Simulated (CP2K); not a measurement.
# GFN2-xTB run of AgBr (silver bromide)

Aim: the energy change on altering one bond length of AgBr (silver bromide) at GFN2-xTB, from 2 runs. 

The results are computed with CP2K 2026.2.

13 further runs of the same task are left out: 10 that didn't finish, 3 set aside as unsound or not needed.

## (1) The system as given

AgBr has 2 atoms, charge 0, and is taken as a singlet. As SMILES, `[Br][Ag]`. The coordinates come from a PBE0-D4/def2-TZVP relaxation.

Bond lengths: Br1–Ag2 2.409 Å.

## (2) A single-point energy at GFN2-xTB

Input file molecule.xyz:

```xyz
2

Br     1.040000    -0.393400     0.519100
Ag    -1.010500     0.333200    -0.515000
```

Input file mol.inp:

```
&GLOBAL
    PROJECT_NAME mol
    RUN_TYPE ENERGY
    PRINT_LEVEL MEDIUM
&END GLOBAL

&FORCE_EVAL
    METHOD QUICKSTEP
    &DFT
        &QS
            METHOD XTB
            EPS_DEFAULT 1.0E-10
            &XTB
                GFN_TYPE TBLITE
                &TBLITE
                    METHOD GFN2
                &END TBLITE
                CHECK_ATOMIC_CHARGES F
            &END XTB
        &END QS
        &POISSON
            PERIODIC NONE
            POISSON_SOLVER ANALYTIC
        &END POISSON
        # self-consistent field
        &SCF
            SCF_GUESS ATOMIC
            EPS_SCF 1.0E-06
            MAX_SCF 150
            ADDED_MOS 8
            &DIAGONALIZATION
                ALGORITHM STANDARD
            &END DIAGONALIZATION
            &MIXING
                METHOD DIRECT_P_MIXING
                ALPHA 0.4
            &END MIXING
            &SMEAR ON
                METHOD FERMI_DIRAC
                ELECTRONIC_TEMPERATURE [K] 300
            &END SMEAR
        &END SCF
        &PRINT
            &MOMENTS
                PERIODIC F
                REFERENCE COM
                MAX_MOMENT 1
            &END MOMENTS
            &MO ON
                ENERGIES T
                OCCUPATION_NUMBERS T
                NDIGITS 6
                &EACH
                    QS_SCF 0
                &END EACH
                ADD_LAST NUMERIC
            &END MO
            &HIRSHFELD OFF
            &END HIRSHFELD
        &END PRINT
    &END DFT
    &SUBSYS
        &CELL
            ABC 10.1 8.7 9
            PERIODIC NONE
        &END CELL
        &TOPOLOGY
            COORD_FILE_NAME molecule.xyz
            COORD_FILE_FORMAT XYZ
            &CENTER_COORDINATES
            &END CENTER_COORDINATES
        &END TOPOLOGY
    &END SUBSYS
&END FORCE_EVAL
```

Started as:

```sh
$ OMP_NUM_THREADS=1 cp2k.psmp -i mol.inp > mol.out 2>&1
```

Output:

```text
CP2K| version string:                                       CP2K version 2026.2
[...]
 GLOBAL| Method name                                                        CP2K
[...]
 GLOBAL| Run type                                                         ENERGY
[...]
                             - Atoms:                                          2
[...]
                             - Spherical basis functions:                     18
[...]
 Number of electrons:                                                         18
[...]
  *** SCF run converged in    15 steps ***
[...]
  Fermi energy:                                                -0.30170235376070
[...]
 TB_DIPOLE| Moment [Debye]         -1.64562031       0.58312983      -0.82991269
 TB_DIPOLE| Derivative [a.u.]       0.00000000       0.00000000       0.00000000
[...]
 ENERGY| Total FORCE_EVAL ( QS ) energy [hartree]             -8.015633735993484
[...]
```

Wall time 0.22 s (1 thread of Arm Neoverse V2, shared host).

## (3) The distorted shape at the same level

Input file molecule.xyz:

```xyz
2

Br     1.347566    -0.502387     0.674210
Ag    -1.010500     0.333200    -0.515000
```

Input file qs.inp:

```
&GLOBAL
  PROJECT_NAME qs
  RUN_TYPE ENERGY
  PRINT_LEVEL MEDIUM
&END

&FORCE_EVAL
  METHOD QUICKSTEP
  &DFT
    &QS
      METHOD XTB
      EPS_DEFAULT 1.0E-10
      &XTB
        GFN_TYPE TBLITE
        &TBLITE
          METHOD GFN2
        &END
        CHECK_ATOMIC_CHARGES F
      &END
    &END
    &POISSON
      PERIODIC NONE
      POISSON_SOLVER ANALYTIC
    &END
    &SCF
      SCF_GUESS ATOMIC
      EPS_SCF 1.0E-06
      MAX_SCF 150
      ADDED_MOS 8
      &DIAGONALIZATION
        ALGORITHM STANDARD
      &END
      &MIXING
        METHOD DIRECT_P_MIXING
        ALPHA 0.4
      &END
      &SMEAR ON
        METHOD FERMI_DIRAC
        ELECTRONIC_TEMPERATURE [K] 300
      &END
    &END
    # extra output
    &PRINT
      &MOMENTS
        PERIODIC F
        REFERENCE COM
        MAX_MOMENT 1
      &END
      &MO ON
        ENERGIES T
        OCCUPATION_NUMBERS T
        NDIGITS 6
        &EACH
          QS_SCF 0
        &END
        ADD_LAST NUMERIC
      &END
      &HIRSHFELD OFF
      &END
    &END
  &END
  # structure
  &SUBSYS
    &CELL
      ABC 10.4 8.8 9.2
      PERIODIC NONE
    &END
    &TOPOLOGY
      COORD_FILE_NAME molecule.xyz
      COORD_FILE_FORMAT XYZ
      &CENTER_COORDINATES
      &END
    &END
  &END
&END
```

Started as:

```sh
$ OMP_NUM_THREADS=1 cp2k.psmp -i qs.inp -o qs.out
```

Output:

```text
CP2K| version string:                                       CP2K version 2026.2
[...]
 GLOBAL| Method name                                                        CP2K
[...]
 GLOBAL| Run type                                                         ENERGY
[...]
                             - Atoms:                                          2
[...]
                             - Spherical basis functions:                     18
[...]
 Number of electrons:                                                         18
[...]
  *** SCF run converged in    20 steps ***
[...]
  Fermi energy:                                                -0.34017128809386
[...]
 TB_DIPOLE| Moment [Debye]         -2.24086151       0.79405528      -1.13010192
 TB_DIPOLE| Derivative [a.u.]       0.00000000       0.00000000       0.00000000
[...]
 ENERGY| Total FORCE_EVAL ( QS ) energy [hartree]             -7.994455685213954
[...]
```

It took 0.24 s on 1 thread of Arm Neoverse V2, shared host.

## (4) Outcome

Level: GFN2-xTB.

| quantity | value |
| --- | --- |
| first shape: total energy | -8.01563 Eh |
| first shape: dipole moment (from atomic charges alone) | 1.93 D |
| first shape: HOMO energy | -11.43 eV |
| first shape: LUMO energy | -7.31 eV |
| first shape: HOMO–LUMO gap | 4.11 eV |
| distorted shape: total energy | -7.99446 Eh |
| distorted shape: dipole moment (from atomic charges alone) | 2.63 D |
| distorted shape: HOMO energy | -11.16 eV |
| distorted shape: LUMO energy | -8.36 eV |
| distorted shape: HOMO–LUMO gap | 2.80 eV |
| energy change with the Br1–Ag2 bond stretched from 2.409 to 2.770 Å | 0.576 eV |

**Reading.** With the Br1–Ag2 bond stretched from 2.409 to 2.770 Å the energy rises by 0.58 eV (55.6 kJ/mol). The first shape isn't relaxed at this level, so the change isn't measured from a minimum. The dipole (first shape) comes from point charges on the atoms alone, without atomic dipoles, so it is partial. The dipole (distorted shape) comes from point charges on the atoms alone, without atomic dipoles, so it is partial.
